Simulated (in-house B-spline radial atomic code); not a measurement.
**Cm⁴¹⁺: excited configurations in jj coupling**

Wanted: excitation energies of Cm⁴¹⁺ as differences of total energies (ΔSCF).

The numbers are computed with in-house B-spline radial atomic code version 1 (Dirac-Hartree-Fock, average of configuration, Fermi nucleus, basis-set limit), except any that are marked as measured or tabulated.

**1. The atom as given**

* element: curium (Z = 96)
* charge: +41
* electrons: 55
* configuration: 1s2 2s2 2p6 3s2 3p6 3d10 4s2 4p6 4d10 4f-6 4f+3
* Hamiltonian: Dirac-Coulomb
* nucleus: Fermi, rms radius 5.815 fm

In configurations, a minus sign after the shell means j = l − 1/2 and a plus sign j = l + 1/2; the count of electrons follows.

Settings of the run:

```ini
Z = 96
electrons = 55.0
configuration = 1s2 2s2 2p6 3s2 3p6 3d10 4s2 4p6 4d10 4f-6 4f+3
hamiltonian = dirac
method = hf
spin_polarised = False
nucleus = fermi
rms_radius = 5.815319278795736
mass_number = 247
atomic_mass = 247.070352678
speed_of_light = 137.035999084
```

From the earlier run of the reference: total energy -30369.114623 hartree. Levels, eight at most:

| orbital | occupation | energy (eV) | <r> (bohr) |
| --- | --- | --- | --- |
| 3d5/2 | 6 | -5616.42 | 0.1326 |
| 4s1/2 | 2 | -3174.10 | 0.2912 |
| 4p1/2 | 2 | -2997.12 | 0.2878 |
| 4p3/2 | 4 | -2665.27 | 0.3195 |
| 4d3/2 | 4 | -2388.30 | 0.3105 |
| 4d5/2 | 6 | -2313.17 | 0.3202 |
| 4f5/2 | 6 | -1965.75 | 0.2959 |
| 4f7/2 | 3 | -1943.06 | 0.3003 |

**2. Run with 1s2 2s2 2p6 3s2 3p6 3d10 4s2 4p6 4d-3 4d+6 4f-5 4f+4 8p+1**

The settings differ from step 1 so:

```diff
@@ -2,3 +2,3 @@
 electrons = 55.0
-configuration = 1s2 2s2 2p6 3s2 3p6 3d10 4s2 4p6 4d10 4f-6 4f+3
+configuration = 1s2 2s2 2p6 3s2 3p6 3d10 4s2 4p6 4d-3 4d+6 4f-5 4f+4 8p+1
 hamiltonian = dirac
```

Main fields of the result record, rounded:

```text
status: converged
iterations: 8
energy [hartree]: {"total": -30298.2034969, "kinetic": 38142.2562901, "nuclear": -75684.3122203, "coulomb": 7674.22011329, "exact_exchange": -430.367679979}
breit [hartree]: {"gaunt": 48.32735, "retardation": -5.033869, "frequency_dependence": -1.234371}
qed [hartree]: {"self_energy": 40.77789, "uehling": -10.87947, "wichmann_kroll": 0.6069131}
recoil [hartree]: 0.03818438
total_with_corrections [hartree]: -30225.6008699
orbitals [hartree, bohr; first row names the columns]:
  - ["name", "occ", "eps", "<r>"]
  - ["1s1/2", 2.0, -4809.9054, 0.012807]
  - ["2s1/2", 2.0, -969.82224, 0.052862]
  - ["2p1/2", 2.0, -937.85413, 0.042587]
  - ["2p3/2", 4.0, -763.41135, 0.053328]
  - ["3s1/2", 2.0, -295.42087, 0.13734]
  - ["3p1/2", 2.0, -281.00504, 0.12877]
  - ["3p3/2", 4.0, -239.52438, 0.14759]
  - ["3d3/2", 4.0, -217.22464, 0.12727]
  - ["3d5/2", 6.0, -208.96187, 0.13248]
  - ["4s1/2", 2.0, -118.56335, 0.2903]
  - ["4p1/2", 2.0, -111.81375, 0.28682]
  - ["4p3/2", 4.0, -99.839768, 0.3181]
  - ["4d3/2", 3.0, -89.52098, 0.3088]
  - ["4d5/2", 6.0, -86.994763, 0.31823]
  - ["4f5/2", 5.0, -74.03808, 0.29354]
  - ["4f7/2", 4.0, -73.424334, 0.29782]
  - ["8p3/2", 1.0, -17.390353, 1.7939]
sum_r [bohr^k]: {"-1": 788.5843, "1": 12.57172, "2": 6.751816}
energy_minus_base [hartree]: 70.9111265
energy_minus_base_with_corrections [hartree]: 70.8019116
```

Run time: 0.88 s. Hardware: 1 thread, shared host.

energy_minus_base is the energy less that of the reference run.

**3. 1s2 2s2 2p6 3s2 3p6 3d10 4s2 4p6 4d10 4f-3 4f+6**

The settings differ from step 2 so:

```diff
@@ -2,3 +2,3 @@
 electrons = 55.0
-configuration = 1s2 2s2 2p6 3s2 3p6 3d10 4s2 4p6 4d-3 4d+6 4f-5 4f+4 8p+1
+configuration = 1s2 2s2 2p6 3s2 3p6 3d10 4s2 4p6 4d10 4f-3 4f+6
 hamiltonian = dirac
```

Result record:

```text
status: converged
iterations: 8
energy [hartree]: {"total": -30367.0622794, "kinetic": 38211.6555572, "nuclear": -75939.0974948, "coulomb": 7796.54673681, "exact_exchange": -436.167078616}
breit [hartree]: {"gaunt": 48.3932, "retardation": -5.045945, "frequency_dependence": -1.232475}
qed [hartree]: {"self_energy": 40.77267, "uehling": -10.87791, "wichmann_kroll": 0.6068252}
recoil [hartree]: 0.03818858
total_with_corrections [hartree]: -30294.4077279
orbitals [hartree, bohr; first row names the columns]:
  - ["name", "occ", "eps", "<r>"]
  - ["1s1/2", 2.0, -4807.2188, 0.012807]
  - ["2s1/2", 2.0, -967.19433, 0.052867]
  - ["2p1/2", 2.0, -935.23928, 0.042592]
  - ["2p3/2", 4.0, -760.7686, 0.053336]
  - ["3s1/2", 2.0, -293.07347, 0.13741]
  - ["3p1/2", 2.0, -278.54489, 0.1288]
  - ["3p3/2", 4.0, -237.26244, 0.14772]
  - ["3d3/2", 4.0, -214.71317, 0.12708]
  - ["3d5/2", 6.0, -206.72244, 0.13268]
  - ["4s1/2", 2.0, -116.691, 0.29113]
  - ["4p1/2", 2.0, -109.94646, 0.28781]
  - ["4p3/2", 4.0, -98.086339, 0.31931]
  - ["4d3/2", 4.0, -87.379924, 0.31085]
  - ["4d5/2", 6.0, -85.32002, 0.31972]
  - ["4f5/2", 3.0, -72.126094, 0.29593]
  - ["4f7/2", 6.0, -71.565188, 0.29992]
sum_r [bohr^k]: {"-1": 791.2383, "1": 11.14171, "2": 3.312242}
energy_minus_base [hartree]: 2.05234396
energy_minus_base_with_corrections [hartree]: 1.99505363
```

Run time: 0.68 s. Hardware: 1 thread, shared host.

**4. 1s2 2s2 2p6 3s2 3p6 3d10 4s2 4p6 4d10 4f-5 4f+4**

The settings differ from step 3 so:

```diff
@@ -2,3 +2,3 @@
 electrons = 55.0
-configuration = 1s2 2s2 2p6 3s2 3p6 3d10 4s2 4p6 4d10 4f-3 4f+6
+configuration = 1s2 2s2 2p6 3s2 3p6 3d10 4s2 4p6 4d10 4f-5 4f+4
 hamiltonian = dirac
```

Result record:

```text
status: converged
iterations: 8
energy [hartree]: {"total": -30368.3401118, "kinetic": 38215.263255, "nuclear": -75946.7946192, "coulomb": 7799.79340213, "exact_exchange": -436.602149749}
breit [hartree]: {"gaunt": 48.43006, "retardation": -5.045924, "frequency_dependence": -1.231838}
qed [hartree]: {"self_energy": 40.76803, "uehling": -10.8778, "wichmann_kroll": 0.6068191}
recoil [hartree]: 0.03818482
total_with_corrections [hartree]: -30295.6525912
orbitals [hartree, bohr; first row names the columns]:
  - ["name", "occ", "eps", "<r>"]
  - ["1s1/2", 2.0, -4807.1366, 0.012807]
  - ["2s1/2", 2.0, -967.10794, 0.052867]
  - ["2p1/2", 2.0, -935.15697, 0.042593]
  - ["2p3/2", 4.0, -760.67872, 0.053335]
  - ["3s1/2", 2.0, -293.00247, 0.13741]
  - ["3p1/2", 2.0, -278.57587, 0.12885]
  - ["3p3/2", 4.0, -237.12919, 0.1477]
  - ["3d3/2", 4.0, -214.83923, 0.12722]
  - ["3d5/2", 6.0, -206.50881, 0.1326]
  - ["4s1/2", 2.0, -116.66198, 0.29118]
  - ["4p1/2", 2.0, -110.07795, 0.28779]
  - ["4p3/2", 4.0, -97.994252, 0.31943]
  - ["4d3/2", 4.0, -87.639987, 0.31059]
  - ["4d5/2", 6.0, -85.112491, 0.32004]
  - ["4f5/2", 5.0, -72.203143, 0.29589]
  - ["4f7/2", 4.0, -71.460079, 0.30016]
sum_r [bohr^k]: {"-1": 791.3185, "1": 11.13605, "2": 3.308707}
energy_minus_base [hartree]: 0.774511606
energy_minus_base_with_corrections [hartree]: 0.750190338
```

Run time: 0.68 s. Hardware: 1 thread, shared host.

**5. All configurations in order**

| net move | configuration | energy above the reference (eV) | with Breit, QED, recoil (eV) | largest <r> (bohr) |
| --- | --- | --- | --- | --- |
| 4f5/2 → 4f7/2 | 1s2 2s2 2p6 3s2 3p6 3d10 4s2 4p6 4d10 4f-5 4f+4 | 21.076 | 20.414 | 0.320 |
| 3×4f5/2 → 3×4f7/2 | 1s2 2s2 2p6 3s2 3p6 3d10 4s2 4p6 4d10 4f-3 4f+6 | 55.847 | 54.288 | 0.320 |
| 4d3/2, 4f5/2 → 4f7/2, 8p3/2 | 1s2 2s2 2p6 3s2 3p6 3d10 4s2 4p6 4d-3 4d+6 4f-5 4f+4 8p+1 | 1929.59 | 1926.62 | 1.79 |

**Reading.** The lowest of them is 4f5/2 → 4f7/2 at 21.076 eV and the highest 4d3/2, 4f5/2 → 4f7/2, 8p3/2 at 1929.59 eV. These are averages over configurations, without correlation, not spectroscopic levels.
